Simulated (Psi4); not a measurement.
# SnCl2 (SMILES [Cl][Sn][Cl]): M06-L/def2-TZVPD (Coulomb fitting set, core potential, sweep point 1)

What is the vertical electron affinity of SnCl2 at M06-L/def2-TZVPD (Coulomb fitting set, core potential, sweep point 1)? The job is set up through a Python script.

The calculation is run with Psi4 1.11.

4 further runs of the same task are left out: 4 that didn't finish.

## (1) Starting point

The species is SnCl2 (3 atoms), meant as a singlet with charge 0. As SMILES, `[Cl][Sn][Cl]`. The shape comes from GFN2-xTB, which is rough for such elements, and wasn't checked as a minimum.

Bond lengths: Sn1–Cl2 2.378 Å, Sn1–Cl3 2.377 Å. Angles: Cl2–Sn1–Cl3 99.5°.

## (2) A single-point energy at M06-L/def2-TZVPD (Coulomb fitting set, core potential, sweep point 1)

calc.py reads:

```python
import psi4

psi4.set_memory('1600 MB')
psi4.set_num_threads(1)
psi4.core.set_output_file('output.dat', False)

geom = psi4.geometry("""
0 1
Sn     0.004910    -0.007160    -1.023740
Cl     1.812600    -0.019020     0.521020
Cl    -1.817510     0.026180     0.502720
symmetry c1
""")

psi4.set_options({
    'basis': 'def2-TZVPD',
    'puream': True,
    'scf_type': 'df',
    'dft_radial_points': 99,
    'dft_spherical_points': 590,
    'df_basis_scf': 'def2-universal-jfit',
})

e_tot = psi4.energy('m06-l')
print(f'm06-l energy: {e_tot:.10f} Eh')
```

The run is started by

```
$ python calc.py
```

output.dat, cut to the lines that bear on the results:

```text
[...]
    !!!  WARNING: ECP capability is in beta. Please check occupations closely.  !!!
[...]
  Running in c1 symmetry.
[...]
  Nuclear repulsion =  208.601236606419718
[...]
  Multiplicity = 1
[...]
  Nalpha       = 28
  Nbeta        = 28
[...]
    Number of basis functions: 148
[...]
   @DF-RKS iter   1: -1134.65447466184378   -7.73483e-01   5.94511e-03 DIIS/ADIIS
[...]
   @DF-RKS iter   9: -1134.99777366436342   -1.08856e-07   9.30699e-07 DIIS
[...]
    Orbital Energies [Eh]
    ---------------------
    Doubly Occupied:
       1A   -101.156530     2A   -101.156513     3A     -9.386920
       4A     -9.386895     5A     -7.091503     6A     -7.091479
       7A     -7.088342     8A     -7.088318     9A     -7.087067
      10A     -7.087043    11A     -5.060000    12A     -3.417139
      13A     -3.411429    14A     -3.409097    15A     -1.019276
      16A     -1.016839    17A     -1.015116    18A     -1.014546
      19A     -1.010713    20A     -0.771589    21A     -0.757281
      22A     -0.450480    23A     -0.341305    24A     -0.308427
      25A     -0.308025    26A     -0.292128    27A     -0.281235
      28A     -0.262043
[...]
  @DF-RKS Final Energy: -1134.99777366436342
   => Energetics <=
    Nuclear Repulsion Energy =            208.6012366064197181
    One-Electron Energy =               -2064.4136803859200882
    Two-Electron Energy =                 795.6444082562031781
    DFT Exchange-Correlation Energy =     -74.8297381410662439
    Empirical Dispersion Energy =           0.0000000000000000
    VV10 Nonlocal Energy =                  0.0000000000000000
    Total Energy =                      -1134.9977736643634216
[...]
 Multipole Moments:
 ------------------------------------------------------------------------------------
     Multipole            Electronic (a.u.)      Nuclear  (a.u.)        Total (a.u.)
 ------------------------------------------------------------------------------------
 L = 1.  Multiply by 2.5417464519 to convert [e a0] to [Debye]
 Dipole X            :         -0.1948060            0.1894463           -0.0053597
 Dipole Y            :        -40.0837859           38.7973534           -1.2864325
 Dipole Z            :          0.0000239           -0.0000000            0.0000239
 Magnitude           :                                                    1.2864436
[...]
```

The script printed:

```text
m06-l energy: -1134.9977736644 Eh
```

Run time: 12 s. Hardware: 1 thread of AMD EPYC 9R45 (Zen 5), shared host; peak memory 0.91 GiB.

## (3) The doublet anion at the same level

cl2sn.py reads:

```python
import psi4

psi4.set_memory(1600000000)
psi4.set_num_threads(1)
psi4.core.set_output_file('run.log', False)

mol = psi4.geometry("""
-1 2
Sn     0.004910    -0.007160    -1.023740
Cl     1.812600    -0.019020     0.521020
Cl    -1.817510     0.026180     0.502720
symmetry c1
""")

psi4.set_options({
    'reference': 'uks',
    'puream': True,
    'scf_type': 'df',
    'dft_radial_points': 99,
    'dft_spherical_points': 590,
    'df_basis_scf': 'def2-universal-jfit',
    'maxiter': 150,
})

energy_value, wavefunction = psi4.energy("m06-l/def2-TZVPD", return_wfn=True)
print(f'm06-l/def2-TZVPD energy: {energy_value:.10f} Eh')
```

The run is started by

```
$ python cl2sn.py
```

run.log, cut to the lines that bear on the results:

```text
[...]
    !!!  WARNING: ECP capability is in beta. Please check occupations closely.  !!!
[...]
  Running in c1 symmetry.
[...]
  Nuclear repulsion =  208.601236606419718
[...]
  Multiplicity = 2
[...]
  Nalpha       = 29
  Nbeta        = 28
[...]
    Number of basis functions: 148
[...]
   @DF-UKS iter   1: -1134.48171372980369   -6.00722e-01   7.02481e-03 ADIIS/DIIS
[...]
   @DF-UKS iter  10: -1135.03863666507959   -7.65820e-08   7.24521e-07 DIIS
[...]
   @S^2 Observed:                7.527337939E-01
[...]
    Orbital Energies [Eh]
    ---------------------
    Alpha Occupied:
       1A   -100.966659     2A   -100.966649     3A     -9.197902
       4A     -9.197885     5A     -6.902226     6A     -6.902210
       7A     -6.899077     8A     -6.899061     9A     -6.898645
      10A     -6.898629    11A     -4.822835    12A     -3.178452
      13A     -3.176040    14A     -3.172072    15A     -0.785402
      16A     -0.781691    17A     -0.778745    18A     -0.777097
      19A     -0.776553    20A     -0.585295    21A     -0.572154
      22A     -0.249948    23A     -0.154460    24A     -0.126423
      25A     -0.124305    26A     -0.109909    27A     -0.103146
      28A     -0.069816    29A      0.049017
    Alpha Virtual:
[...]
  @DF-UKS Final Energy: -1135.03863666507959
   => Energetics <=
    Nuclear Repulsion Energy =            208.6012366064197181
    One-Electron Energy =               -2075.8521867722806746
    Two-Electron Energy =                 807.2626416023001639
    DFT Exchange-Correlation Energy =     -75.0503281015187014
    Empirical Dispersion Energy =           0.0000000000000000
    VV10 Nonlocal Energy =                  0.0000000000000000
    Total Energy =                      -1135.0386366650795935
[...]
 Multipole Moments:
 ------------------------------------------------------------------------------------
     Multipole            Electronic (a.u.)      Nuclear  (a.u.)        Total (a.u.)
 ------------------------------------------------------------------------------------
 L = 1.  Multiply by 2.5417464519 to convert [e a0] to [Debye]
 Dipole X            :         -0.1921732            0.1894463           -0.0027269
 Dipole Y            :        -39.5509093           38.7973534           -0.7535559
 Dipole Z            :         -0.0000190           -0.0000000           -0.0000190
 Magnitude           :                                                    0.7535608
[...]
```

The script printed:

```text
m06-l/def2-TZVPD energy: -1135.0386366651 Eh
```

Wall time 22 s (1 thread of AMD EPYC 9R45 (Zen 5), shared host); peak memory 0.91 GiB.

## (4) Results

At M06-L/def2-TZVPD (Coulomb fitting set, core potential, sweep point 1):

| quantity | value |
| --- | --- |
| singlet SnCl2: total energy | -1134.99777 Eh |
| singlet SnCl2: dipole moment | 3.27 D |
| singlet SnCl2: HOMO energy | -7.13 eV |
| singlet SnCl2: LUMO energy | -3.67 eV |
| singlet SnCl2: HOMO–LUMO gap | 3.46 eV |
| doublet anion: total energy | -1135.03864 Eh |
| doublet anion: HOMO energy (highest over α and β) | 1.33 eV |
| doublet anion: LUMO energy (lowest over α and β) | 2.08 eV |
| doublet anion: ⟨S²⟩ | 0.753 |
| vertical electron affinity (to the doublet anion) | 1.112 eV |

At fixed nuclei the extra electron is bound by 1.11 eV (26 kcal/mol). The HOMO (doublet anion) lies at positive energy, 1.33 eV, as semi-local functionals often give for anions; only total energies tell whether the electron is bound.
